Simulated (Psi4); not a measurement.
# CCSD/pcseg-1 (density fitting, density fitting for correlation) run of SiHF3 (SMILES [H][Si](F)(F)F)

What is the energy change on altering one bond length of SiHF3 at CCSD/pcseg-1 (density fitting, density fitting for correlation)? 

Program for the calculation: Psi4 1.11.

## (1) The system as given

The species is SiHF3 (5 atoms), meant as a singlet with charge 0. As SMILES, `[H][Si](F)(F)F`. The coordinates come from a GFN2-xTB relaxation.

Bond lengths: Si1–F3 1.580 Å, Si1–F4 1.580 Å, Si1–F5 1.580 Å, Si1–H2 1.427 Å. Angles: F3–Si1–F4 105.4°, F3–Si1–F5 105.4°, F4–Si1–F5 105.3°, H2–Si1–F3 113.2°, H2–Si1–F4 113.4°, H2–Si1–F5 113.3°.

## (2) The energy at CCSD/pcseg-1 (density fitting, density fitting for correlation)

Input file f3hsi.json:

```json
{
 "schema_name": "qcschema_input",
 "schema_version": 1,
 "molecule": {
  "schema_name": "qcschema_molecule",
  "schema_version": 2,
  "symbols": ["Si", "H", "F", "F", "F"],
  "geometry": [0.00064251, -0.00156847, 0.16950843, 0.02460423, -0.0351678, 2.86644997, 2.73564313, 0.02054132, -1.02882359, -1.38717236, 2.38113051, -0.97602465, -1.37371751, -2.36491666, -1.03111016],
  "molecular_charge": 0,
  "molecular_multiplicity": 1
 },
 "driver": "energy",
 "model": {
  "method": "ccsd",
  "basis": "pcseg-1"
 },
 "keywords": {
  "scf_type": "df",
  "freeze_core": true,
  "cc_type": "df"
 }
}
```

Run with:

```sh
$ psi4 --qcschema f3hsi.json -n 1 --memory 1600MB
```

stdout:

```text
[...]
  Running in c1 symmetry.
[...]
  Nuclear repulsion =  188.627846555791308
[...]
  Multiplicity = 1
[...]
  Nalpha       = 21
  Nbeta        = 21
[...]
    Number of basis functions: 65
[...]
   @DF-RHF iter   1:  -587.82403181132497   -8.49583e-01   7.44840e-03 DIIS/ADIIS
[...]
   @DF-RHF iter  10:  -587.90886605735318   -1.36424e-12   3.81085e-09 DIIS
[...]
    Orbital Energies [Eh]
    ---------------------
    Doubly Occupied:
       1A    -68.911708     2A    -26.300782     3A    -26.300712
       4A    -26.300703     5A     -6.264987     6A     -4.382848
       7A     -4.382848     8A     -4.380207     9A     -1.656853
      10A     -1.626205    11A     -1.626156    12A     -0.843710
      13A     -0.759105    14A     -0.758993    15A     -0.745532
      16A     -0.707388    17A     -0.707262    18A     -0.676670
      19A     -0.676590    20A     -0.660989    21A     -0.589748
[...]
  @DF-RHF Final Energy:  -587.90886605735318
   => Energetics <=
    Nuclear Repulsion Energy =            188.6278465557913080
    One-Electron Energy =               -1194.5534349749309513
    Two-Electron Energy =                 418.0167223617864920
    Total Energy =                       -587.9088660573531797
[...]
 Multipole Moments:
 ------------------------------------------------------------------------------------
     Multipole            Electronic (a.u.)      Nuclear  (a.u.)        Total (a.u.)
 ------------------------------------------------------------------------------------
 L = 1.  Multiply by 2.5417464519 to convert [e a0] to [Debye]
 Dipole X            :         -0.0132158            0.0197863            0.0065705
 Dipole Y            :          0.0181189           -0.0286858           -0.0105669
 Dipole Z            :         -1.4092349            2.3632736            0.9540387
 Magnitude           :                                                    0.9541198
[...]
      * MP2 total energy:                  -588.553423773693
[...]
      * CCSD total energy:                 -588.559304435384
[...]
```

The result, in JSON:

```text
{
 "driver": "energy",
 "model": {
  "method": "ccsd",
  "basis": "pcseg-1"
 },
 "success": true,
 "return_result": -588.5593044353836,
 "properties": {
  "calcinfo_nbasis": 65,
  "calcinfo_nmo": 65,
  "calcinfo_nalpha": 21,
  "calcinfo_nbeta": 21,
  "calcinfo_natom": 5,
  "nuclear_repulsion_energy": 188.6278465557913,
  "return_energy": -588.5593044353836,
  "scf_one_electron_energy": -1194.553434974931,
  "scf_two_electron_energy": 418.0167223617865,
  "scf_dipole_moment": [0.006570461297290109, -0.010566925386810255, 0.9540386984587215],
  "scf_total_energy": -587.9088660573532,
  "scf_iterations": 10,
  "mp2_same_spin_correlation_energy": -0.17843659126564806,
  "mp2_opposite_spin_correlation_energy": -0.46612112507394654,
  "mp2_singles_energy": 0.0,
  "mp2_doubles_energy": -0.6445577163395946,
  "mp2_correlation_energy": -0.6445577163395946,
  "mp2_total_energy": -588.5534237736928,
  "ccsd_same_spin_correlation_energy": -0.1557196762120495,
  "ccsd_opposite_spin_correlation_energy": -0.49471870181839034,
  "ccsd_singles_energy": 0.0,
  "ccsd_doubles_energy": -0.6504383780304398,
  "ccsd_correlation_energy": -0.6504383780304398,
  "ccsd_total_energy": -588.5593044353836,
  "ccsd_iterations": 13
 }
}
```

Wall time 11 s (1 thread of AMD EPYC, shared host); peak memory 0.21 GiB.

## (3) The distorted shape, same level

Input file f3hsi.sdf:

```

     RDKit          3D

  5  3  0  0  0  0  0  0  0  0999 V2000
   -0.0047    0.0063   -0.4812 Si  0  0  0  0  0  3  0  0  0  0  0  0
    0.0130   -0.0186    1.5169 H   0  0  0  0  0 15  0  0  0  0  0  0
    1.4426    0.0180   -1.1153 F   0  0  0  0  0  0  0  0  0  0  0  0
   -0.7391    1.2672   -1.0874 F   0  0  0  0  0  0  0  0  0  0  0  0
   -0.7320   -1.2443   -1.1165 F   0  0  0  0  0  0  0  0  0  0  0  0
  3  1  1  0
  4  1  1  0
  5  1  1  0
M  CHG  2   1  -1   2   1
M  END
$$$$
```

Input file f3hsi.py:

```python
import psi4
from rdkit import Chem

psi4.set_memory('1600 MB')
psi4.set_num_threads(1)
psi4.set_output_file('f3hsi.out', False)

rd = Chem.SDMolSupplier('f3hsi.sdf', removeHs=False, sanitize=False)[0]
xyz = rd.GetConformer().GetPositions()
atoms = '\n'.join(f'{a.GetSymbol()} {x:.4f} {y:.4f} {z:.4f}' for a, (x, y, z) in zip(rd.GetAtoms(), xyz))
molecule = psi4.geometry('0 1\n' + atoms + '')

psi4.set_options(dict(basis='pcseg-1', scf_type='df', freeze_core=True, cc_type='df'))

result, w = psi4.energy("ccsd", return_wfn=True)
print('E =', round(result, 9))
```

Run with:

```sh
$ python f3hsi.py
```

f3hsi.out:

```text
[...]
  Running in c1 symmetry.
[...]
  Nuclear repulsion =  186.226665783866650
[...]
  Multiplicity = 1
[...]
  Nalpha       = 21
  Nbeta        = 21
[...]
    Number of basis functions: 65
[...]
   @DF-RHF iter   1:  -587.75476091208020   -9.44096e-01   7.53075e-03 DIIS/ADIIS
[...]
   @DF-RHF iter  10:  -587.84165335194177   -1.59162e-12   4.22672e-09 DIIS
[...]
    Orbital Energies [Eh]
    ---------------------
    Doubly Occupied:
       1A    -68.951246     2A    -26.312739     3A    -26.312720
       4A    -26.312695     5A     -6.296027     6A     -4.414637
       7A     -4.414636     8A     -4.411444     9A     -1.667348
      10A     -1.636727    11A     -1.636666    12A     -0.845719
      13A     -0.768631    14A     -0.768511    15A     -0.744467
      16A     -0.716616    17A     -0.716499    18A     -0.686846
      19A     -0.686754    20A     -0.671202    21A     -0.489147
[...]
  @DF-RHF Final Energy:  -587.84165335194177
   => Energetics <=
    Nuclear Repulsion Energy =            186.2266657838666504
    One-Electron Energy =               -1189.2140828361580134
    Two-Electron Energy =                 415.1457637003496188
    Total Energy =                       -587.8416533519416589
[...]
 Multipole Moments:
 ------------------------------------------------------------------------------------
     Multipole            Electronic (a.u.)      Nuclear  (a.u.)        Total (a.u.)
 ------------------------------------------------------------------------------------
 L = 1.  Multiply by 2.5417464519 to convert [e a0] to [Debye]
 Dipole X            :         -0.0198231            0.0246130            0.0047899
 Dipole Y            :          0.0278794           -0.0355485           -0.0076691
 Dipole Z            :         -2.2122760            2.9110006            0.6987246
 Magnitude           :                                                    0.6987831
[...]
      * MP2 total energy:                  -588.492260926878
[...]
      * CCSD total energy:                 -588.501040175959
[...]
```

On the terminal:

```text
E = -588.501040176
```

Wall time 12 s (1 thread of AMD EPYC, shared host); peak memory 0.24 GiB.

## (4) Results

Level: CCSD/pcseg-1 (density fitting, density fitting for correlation), 8 core orbitals frozen.

```
                                                          quantity          value
                                         first shape: total energy  -588.55930 Eh
                  first shape: HOMO energy (Hartree–Fock orbitals)      -16.05 eV
                  first shape: LUMO energy (Hartree–Fock orbitals)        3.93 eV
                first shape: HOMO–LUMO gap (Hartree–Fock orbitals)       19.98 eV
          first shape: correlation energy (8 core orbitals frozen)     -650.4 mEh
                                        first shape: T1 diagnostic          0.012
                                     distorted shape: total energy  -588.50104 Eh
              distorted shape: HOMO energy (Hartree–Fock orbitals)      -13.31 eV
              distorted shape: LUMO energy (Hartree–Fock orbitals)        2.05 eV
            distorted shape: HOMO–LUMO gap (Hartree–Fock orbitals)       15.36 eV
      distorted shape: correlation energy (8 core orbitals frozen)     -659.4 mEh
                                    distorted shape: T1 diagnostic          0.013
energy change with the Si1–H2 bond stretched from 1.427 to 1.998 Å       1.585 eV
```

With the Si1–H2 bond stretched from 1.427 to 1.998 Å the energy rises by 1.59 eV (153 kJ/mol). The first shape isn't relaxed at this level, so the change isn't measured from a minimum.
